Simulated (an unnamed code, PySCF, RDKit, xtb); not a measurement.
**AlSi2NH8O2: ranking a sample of isomers**

Which of a sample of isomers of AlSi2NH8O2 is the most stable in the gas at 298.15 K, and what are its properties? The sample is small against all isomers, and the most stable one of this formula need not be in it.

The funnel: GFN2-xTB relaxations, single points with a density functional, relaxations at PBE0-D4/def2-SVP, harmonic vibrations (at GFN2-xTB), and a last energy at a higher level. All values are calculated.

3 further runs of the same task are left out: 1 that didn't finish, 2 set aside as unsound or not needed.

## Step 1: Candidates

Isomers were drawn by moving bonds and hydrogen atoms under normal valences; this is a sample, not all of them. O–O, O–halogen and N–halogen bonds and N–N–N chains are not drawn. That gives 12 candidates. 16 further drawn patterns joined in a later round (c701, c282, c841, c345, c253, c994, c528, c971 and others).

```
label                          SMILES     spin
 c017     [NH2][Al]([O][SiH3])[SiH2]O  singlet
 c029  [NH2][Al]([OH])[O][SiH2][SiH3]  singlet
 c183      O[NH][Al]([SiH3])[O][SiH3]  singlet
 c186        N[SiH2][O][AlH][O][SiH3]  singlet
 c428       O[NH][AlH][O][SiH2][SiH3]  singlet
 c512   [OH][Al]([NH][SiH3])[O][SiH3]  singlet
 c579       [OH][AlH][O][SiH2]N[SiH3]  singlet
 c582   [NH2][Al]([O][SiH3])[O][SiH3]  singlet
 c583       [SiH3]O[NH][AlH][O][SiH3]  singlet
 c586       O[N]([AlH2])[SiH2]O[SiH3]  singlet
 c613         O[NH][AlH][SiH2]O[SiH3]  singlet
 c819      [OH][AlH][NH]O[SiH2][SiH3]  singlet
```

Candidates are built by distance geometry, with a force field where one applies, in up to four conformers (letters a to d).

## Step 2: Search with GFN2-xTB

All 80 starts are relaxed the same way. One of them, c253b (drawn by moving bonds of c186d, generation 1, embedded by distance geometry and UFF), in full:

start.xyz

```xyz
14
c253b
Al    -1.349294     0.954057    -0.864235
N     -0.816369    -1.345183     0.007613
O     -1.449497    -0.859499    -1.053498
O     -2.622762     1.889580     0.082952
Si     0.173885    -2.739621    -0.556609
Si    -2.046532     1.872792     1.686866
H      0.810425    -3.408949     0.552552
H     -0.681347    -3.715375    -1.276221
H      1.197569    -2.220483    -1.504574
H     -1.566572    -1.788595     0.596074
H     -0.031680     1.730126    -1.473855
H     -2.018668     0.512484     2.204416
H     -0.763359     2.535998     1.818115
H     -2.998761     2.623275     2.528667
```

Started as:

```bash
$ xtb start.xyz --gfn 2 --opt
```

The program printed, shortened:

```text
* xtb version 6.7.1
[...]
          :  # basis functions                  50          :
[...]
          :  # electrons                        36          :
[...]
          :  Hamiltonian                  GFN2-xTB          :
[...]
          :  net charge                          0          :
          :  unpaired electrons                  0          :
[...]
   *** convergence criteria satisfied after 13 iterations ***
[...]
   *** GEOMETRY OPTIMIZATION CONVERGED AFTER 30 ITERATIONS ***
[...]
   *** convergence criteria satisfied after 3 iterations ***
[...]
         ::                     SUMMARY                     ::
         :::::::::::::::::::::::::::::::::::::::::::::::::::::
         :: total energy             -19.820687229774 Eh    ::
         :: gradient norm              0.000317107660 Eh/a0 ::
         :: HOMO-LUMO gap              5.142924276593 eV    ::
         ::.................................................::
         :: SCC energy               -19.955247934066 Eh    ::
         :: -> isotropic ES            0.110857488848 Eh    ::
         :: -> anisotropic ES         -0.001108675219 Eh    ::
         :: -> anisotropic XC         -0.000087730916 Eh    ::
         :: -> dispersion             -0.009466584725 Eh    ::
         :: repulsion energy           0.134560704293 Eh    ::
         :: add. restraining           0.000000000000 Eh    ::
         :: total charge              -0.000000000000 e     ::
         :::::::::::::::::::::::::::::::::::::::::::::::::::::
[...]
        18        2.0000           -0.4054059             -11.0317 (HOMO)
        19                         -0.2164070              -5.8887 (LUMO)
[...]
          | TOTAL ENERGY              -19.820687229774 Eh   |
          | GRADIENT NORM               0.000317107660 Eh/α |
          | HOMO-LUMO GAP               5.142924276593 eV   |
           -------------------------------------------------
[...]
```

## Step 3: What the search left

80 of the 80 relaxations converged; the search merged 14 into others by its test of bonds and energy. 66 distinct structures remain, the lowest 22 here:

```
label  start                       SMILES after     spin  energy (kcal/mol)           note
c186d  drawn           N[SiH2][O][AlH][O][SiH3]  singlet                0.0               
c186c  drawn           N[SiH2][O][AlH][O][SiH3]  singlet                0.1               
c186a  drawn           N[SiH2][O][AlH][O][SiH3]  singlet                0.1               
c639b  drawn  [NH]1[SiH2][O][AlH2][OH][SiH2]1 ‡  singlet                0.3  bonds changed
c186b  drawn           N[SiH2][O][AlH][O][SiH3]  singlet                1.1               
c971a  drawn         [NH2][AlH][O][SiH2]O[SiH3]  singlet                4.6               
c971b  drawn         [NH2][AlH][O][SiH2]O[SiH3]  singlet                4.8               
c223b  drawn           N[SiH]([O][AlH2])O[SiH3]  singlet                5.5               
c582c  drawn      [NH2][Al]([O][SiH3])[O][SiH3]  singlet                7.8               
c841b  drawn   [OH][AlH]1[NH][SiH2][O]1[SiH3] ‡  singlet                9.5  bonds changed
c579b  drawn          [OH][AlH][O][SiH2]N[SiH3]  singlet               10.8               
c579c  drawn          [OH][AlH][O][SiH2]N[SiH3]  singlet               10.9               
c579d  drawn          [OH][AlH][O][SiH2]N[SiH3]  singlet               14.7               
c841a  drawn         [OH][AlH][NH][SiH2]O[SiH3]  singlet               16.6               
c639a  drawn            O[SiH2]N[SiH2][O][AlH2]  singlet               21.3               
c512b  drawn      [OH][Al]([NH][SiH3])[O][SiH3]  singlet               25.6               
c512c  drawn      [OH][Al]([NH][SiH3])[O][SiH3]  singlet               25.7               
c512d  drawn      [OH][Al]([NH][SiH3])[O][SiH3]  singlet               26.3               
c994a  drawn          O[SiH2][NH][AlH][O][SiH3]  singlet               27.0               
c994b  drawn          O[SiH2][NH][AlH][O][SiH3]  singlet               27.1               
c423a  drawn   [OH][AlH]1[OH][SiH2][N]1[SiH3] ‡  singlet               30.5  bonds changed
c482b  drawn          N[SiH2][SiH2][O][AlH][OH]  singlet               42.7
```

‡ marks the bonded skeleton alone, with all bonds drawn single: no Lewis structure was assigned that passes a check against the bond lengths.

## Step 4: Second filter: single points

A choice of the minima (the low ones first, few conformers of a pattern, up to a cap) and the lowest that fell apart get a single point at r2SCAN-D4/def2-SVP on the tight-binding geometry, and one at HF/STO-3G for comparison. Some singlets are also tried as triplets at the same geometry (label ending in t). Within 30 kcal/mol but not screened, among others: c186a, c186b, c579d, c841a, c639a, c512b, c512c, c512d, c994a, c994b. The first, c582c:

input.yaml

```yaml
crystal:
  periodic: [false, false, false]
  atoms:
    - {symbol: Al, position_ang: [1.202997, 0.126121, -1.078865]}
    - {symbol: N, position_ang: [1.719753, -0.836373, -2.474773]}
    - {symbol: O, position_ang: [1.089979, -0.568913, 0.442083]}
    - {symbol: O, position_ang: [0.816761, 1.747920, -1.252490]}
    - {symbol: Si, position_ang: [0.968009, -1.204884, 1.931860]}
    - {symbol: Si, position_ang: [0.431979, 3.321821, -1.369797]}
    - {symbol: H, position_ang: [1.957241, -1.815035, -2.440264]}
    - {symbol: H, position_ang: [1.807613, -0.486314, -3.415775]}
    - {symbol: H, position_ang: [0.241988, -0.256135, 2.777951]}
    - {symbol: H, position_ang: [2.334953, -1.425874, 2.411143]}
    - {symbol: H, position_ang: [0.239180, -2.468382, 1.788728]}
    - {symbol: H, position_ang: [0.041345, 3.801674, -0.042962]}
    - {symbol: H, position_ang: [-0.674632, 3.412878, -2.326425]}
    - {symbol: H, position_ang: [1.627108, 4.010791, -1.864957]}
basis:
  gaussian: {orbitals: def2-SVP}
hamiltonian: {xc: r2scan, dispersion: d4}
scf: {lower_state_search: "off"}
output: {orbitals: {seedname: orbitals}}
```

Started as:

```bash
$ dft run input.yaml --threads 2 --pin off --max-ram 6090MiB --events-out events.jsonl --progress --plain --runs-dir runs
```

The program printed, shortened:

```text
Warning: RAYON_NUM_THREADS=2 ignored (pool sized by the plan → 2); use --threads N
Functional definition: r2SCAN
  name "r2SCAN"
[...]
1507 factors; their error is unknown
[...]
mean field -28056.00411199 eV, -1031.0391340730 hartree, gradient 1.7e-6 eV, S^2 0.000000; 0 other end points of the search recorded, 0 dependent functions left out
reference -28056.00412676 eV, -1031.0391346157 hartree; 36, 36 occupied and 100, 100 virtual orbitals, 1507 factors
Total energy: -28056.08571995 eV, -1031.0421331102 hartree
Checks for a lower state left out: stability, starts, cluster_reference, orbital_swaps, neighbouring_geometries, increment
```

Run time: 3.3 s. Hardware: 2 threads of Arm Neoverse V1, shared host; peak memory 0.17 GiB.

Relative energies in kcal/mol, each column from its lowest structure that stays in one piece:

```
 label                             SMILES     spin  GFN2-xTB  HF/STO-3G  r2SCAN-D4/def2-SVP
 c582c      [NH2][Al]([O][SiH3])[O][SiH3]  singlet       7.8       13.7                 0.0
 c186d           N[SiH2][O][AlH][O][SiH3]  singlet       0.0       27.2                 9.7
 c186c           N[SiH2][O][AlH][O][SiH3]  singlet       0.1       27.9                10.2
 c971b         [NH2][AlH][O][SiH2]O[SiH3]  singlet       4.8       24.9                10.5
 c971a         [NH2][AlH][O][SiH2]O[SiH3]  singlet       4.6       24.2                10.5
 c639b  [NH]1[SiH2][O][AlH2][OH][SiH2]1 ‡  singlet       0.3        0.0                14.0
 c223b           N[SiH]([O][AlH2])O[SiH3]  singlet       5.5       33.4                17.1
 c579b          [OH][AlH][O][SiH2]N[SiH3]  singlet      10.8       44.5                21.3
 c579c          [OH][AlH][O][SiH2]N[SiH3]  singlet      10.9       44.5                21.4
 c841b   [OH][AlH]1[NH][SiH2][O]1[SiH3] ‡  singlet       9.5       24.1                22.5
c582ct      [NH2][Al]([O][SiH3])[O][SiH3]  triplet         –          –               126.2
c186dt           N[SiH2][O][AlH][O][SiH3]  triplet         –          –               150.3
```

‡ marks the bonded skeleton alone, with all bonds drawn single: no Lewis structure was assigned that passes a check against the bond lengths.

Measured from c582c, GFN2-xTB misplaces c639b by 21 kcal/mol against r2SCAN-D4/def2-SVP, so minima dropped on its energies alone could hide the lowest isomer.

## Step 5: Relaxing the best candidates

4 candidates are relaxed at PBE0-D4/def2-SVP (chosen among the lowest in one piece). The first, c582c:

Edit input.yaml of step 4 so:

```diff
@@ -4,3 +4,3 @@
     - {symbol: Al, position_ang: [1.202997, 0.126121, -1.078865]}
-    - {symbol: N, position_ang: [1.719753, -0.836373, -2.474773]}
+    - {symbol: "N", position_ang: [1.719753, -0.836373, -2.474773]}
     - {symbol: O, position_ang: [1.089979, -0.568913, 0.442083]}
@@ -18,5 +18,10 @@
 basis:
-  gaussian: {orbitals: def2-SVP}
-hamiltonian: {xc: r2scan, dispersion: d4}
-scf: {lower_state_search: "off"}
-output: {orbitals: {seedname: orbitals}}
+  gaussian:
+    orbitals: def2-SVP
+scf:
+  lower_state_search: off
+relax:
+  f_tol: 0.006
+hamiltonian:
+  xc: pbe0
+  dispersion: d4
```

Started as:

```bash
$ dft run input.yaml --threads 2 --pin off --max-ram 6090MiB --events-out events.jsonl --progress --plain --runs-dir runs
```

The program printed, shortened:

```text
Warning: RAYON_NUM_THREADS=2 ignored (pool sized by the plan → 2); use --threads N
[...]
Functional definition: PBE0
  name "PBE0"
[...]
1375 factors; integrals over basis functions are off by at most 5.4e-4 eV
[...]
mean field -28044.88337410 eV, -1030.6304544935 hartree, gradient 5.4e-6 eV, S^2 0.000000; 0 other end points of the search recorded, 0 dependent functions left out
[...]
Atom 10 at     0.164420    -2.367368     2.003758 Å, force    -0.000112     0.000245    -0.000522 eV/Å
Atom 11 at     0.082440     3.590735     0.136127 Å, force     0.000246     0.000098    -0.000185 eV/Å
Atom 12 at    -0.754299     3.533956    -2.140588 Å, force    -0.000362    -0.000408     0.000268 eV/Å
Atom 13 at     1.558465     4.132573    -1.711564 Å, force     0.000623     0.000314     0.000008 eV/Å
Dipole moment:     0.097032    -0.182124    -0.264147 e Å
Checks for a lower state left out: stability, starts, cluster_reference, orbital_swaps, neighbouring_geometries, increment
```

Run time: 57 s. Hardware: 2 threads of Arm Neoverse V1, shared host; peak memory 0.3 GiB.

Energy change by step (eV): 0.0000, -0.1551, -0.1618, -0.1631, -0.1636, -0.1643, -0.1644, -0.1653, -0.1654, -0.1656, -0.1658, -0.1658, -0.1659, -0.1659, -0.1659.

After the run. Bond lengths: Al1–N2 1.756 Å, Al1–O3 1.692 Å, Al1–O4 1.692 Å, O3–Si5 1.642 Å, O4–Si6 1.643 Å, N2–H7 1.013 Å, N2–H8 1.013 Å, Si5–H9 1.496 Å, Si5–H10 1.495 Å, Si5–H11 1.495 Å, Si6–H12 1.496 Å, Si6–H13 1.495 Å, Si6–H14 1.495 Å. Some angles: N2–Al1–O3 119.9°, N2–Al1–O4 119.9°, O3–Al1–O4 120.2°, Al1–O3–Si5 168.7°, Al1–O4–Si6 168.5°, Al1–N2–H7 124.7°, Al1–N2–H8 124.7°, O3–Si5–H9 110.9°, O3–Si5–H10 110.3°, O3–Si5–H11 110.2°.

## Step 6: After refinement

```
label     spin  r2SCAN-D4/def2-SVP (kcal/mol)  PBE0-D4/def2-SVP, relaxed (kcal/mol)     time
c582c  singlet                            0.0                                   0.0     57 s
c186c  singlet                           10.2                                   4.5  5.2 min
c186d  singlet                            9.7                                   5.7  5.1 min
c971b  singlet                           10.5                                   7.5  4.7 min
```

c582c: Bond lengths: Al1–N2 1.756 Å, Al1–O3 1.692 Å, Al1–O4 1.692 Å, O3–Si5 1.642 Å, O4–Si6 1.643 Å, N2–H7 1.013 Å, N2–H8 1.013 Å, Si5–H9 1.496 Å, Si5–H10 1.495 Å, Si5–H11 1.495 Å, Si6–H12 1.496 Å, Si6–H13 1.495 Å, Si6–H14 1.495 Å. Some angles: N2–Al1–O3 119.9°, N2–Al1–O4 119.9°, O3–Al1–O4 120.2°, Al1–O3–Si5 168.7°, Al1–O4–Si6 168.5°, Al1–N2–H7 124.7°, Al1–N2–H8 124.7°, O3–Si5–H9 110.9°, O3–Si5–H10 110.3°, O3–Si5–H11 110.2°.

c186c: Bond lengths: Al1–O3 1.697 Å, Al1–O4 1.701 Å, N2–Si5 1.721 Å, O3–Si5 1.661 Å, O4–Si6 1.648 Å, N2–H7 1.012 Å, N2–H8 1.012 Å, Si5–H9 1.490 Å, Si5–H10 1.490 Å, Al1–H11 1.566 Å, Si6–H12 1.497 Å, Si6–H13 1.493 Å, Si6–H14 1.497 Å. Some angles: Al1–O3–Si5 144.9°, O3–Al1–O4 118.8°, Al1–O4–Si6 153.2°, N2–Si5–O3 114.7°, O3–Al1–H11 121.2°, O4–Al1–H11 120.0°, N2–Si5–H9 107.4°, N2–Si5–H10 107.4°, O3–Si5–H9 107.6°, O3–Si5–H10 107.6°.

c186d: Bond lengths: Al1–O3 1.688 Å, Al1–O4 1.693 Å, N2–Si5 1.719 Å, O3–Si5 1.656 Å, O4–Si6 1.646 Å, N2–H7 1.014 Å, N2–H8 1.014 Å, Si5–H9 1.492 Å, Si5–H10 1.492 Å, Al1–H11 1.569 Å, Si6–H12 1.495 Å, Si6–H13 1.495 Å, Si6–H14 1.496 Å. Some angles: Al1–O3–Si5 174.2°, O3–Al1–O4 120.1°, Al1–O4–Si6 168.4°, N2–Si5–O3 115.5°, O3–Al1–H11 120.5°, O4–Al1–H11 119.4°, N2–Si5–H9 106.9°, N2–Si5–H10 106.9°, O3–Si5–H9 107.8°, O3–Si5–H10 107.8°.

c971b: Bond lengths: Al1–N2 1.764 Å, Al1–O3 1.708 Å, O3–Si5 1.635 Å, O4–Si5 1.660 Å, O4–Si6 1.653 Å, N2–H7 1.014 Å, N2–H8 1.014 Å, Al1–H9 1.575 Å, Si5–H10 1.487 Å, Si5–H11 1.492 Å, Si6–H12 1.490 Å, Si6–H13 1.495 Å, Si6–H14 1.497 Å. Some angles: N2–Al1–O3 118.6°, Al1–O3–Si5 161.4°, O3–Si5–O4 110.7°, Si5–O4–Si6 144.8°, Al1–N2–H7 124.6°, Al1–N2–H8 125.3°, N2–Al1–H9 121.6°, O3–Al1–H9 119.8°, O3–Si5–H10 110.4°, O3–Si5–H11 109.4°.

(Part 1 of 3 ends here.)
